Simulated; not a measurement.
Working through a rigid scan of one bond angle of C₂H₃ClSe, SMILES C=C(Cl)[SeH]

With the program, Python API.

Notebook, run cell by cell (the value of a cell's last expression is shown):

```python
import dft as az
from ase import Atoms
```

```python
atoms = Atoms(["C", "C", "Cl", "Se", "H", "H", "H"], positions=[
    [0.1693, 0.1412, 1.048],
    [-0.254, 0.3172, -0.2378],
    [-1.8824, 0.9277, -0.6489],
    [1.0326, -0.1385, -1.658],
    [1.1102, -0.196, 1.268],
    [-0.5597, 0.4657, 1.8383],
    [0.4453, -1.5853, -1.6552],
])
```

```python
# start the scan from a relaxed geometry
first = (
    az.Crystal.molecule_from_ase(atoms).calculation()
    .basis(gaussian="def2-SVP")
    .functional("B3LYP")
    .relax(force_tolerance=0.02, max_steps=80)
)
atoms.positions = first.run(threads=1, pin="off").report["positions_ang"]
```

```python
rows = []
for angle in [85, 95, 105, 115, 125, 140, 160]:
    bent = atoms.copy()
    bent.set_angle(1, 3, 6, angle, indices=[6])
    job = az.Crystal.molecule_from_ase(bent).calculation().basis(gaussian="def2-SVP").functional("B3LYP")
    rows.append((angle, job.run(threads=1, pin="off").report["free_energy_ev"]))
floor = min(e for _, e in rows)
for angle, e in rows:
    print(f"angle C1-Se3-H6 = {angle:3d} deg   {1000 * (e - floor):9.1f} meV")
```

    angle C1-Se3-H6 =  85 deg        75.7 meV
    angle C1-Se3-H6 =  95 deg         0.0 meV
    angle C1-Se3-H6 = 105 deg        81.2 meV
    angle C1-Se3-H6 = 115 deg       301.4 meV
    angle C1-Se3-H6 = 125 deg       646.2 meV
    angle C1-Se3-H6 = 140 deg      1365.8 meV
    angle C1-Se3-H6 = 160 deg      2580.0 meV

Caveats:
- The scan is rigid, and the energies are electronic, in a modest basis. The zero is the lowest point of the grid, which needn't be the minimum.
- b3lyp holds the VWN-RPA fit, as in Gaussian; the form of ORCA and Turbomole is b3lyp5.
- Hardware and time: 92 s on 1 thread of Arm Neoverse V1 (shared host), peak memory 0.28 GiB.
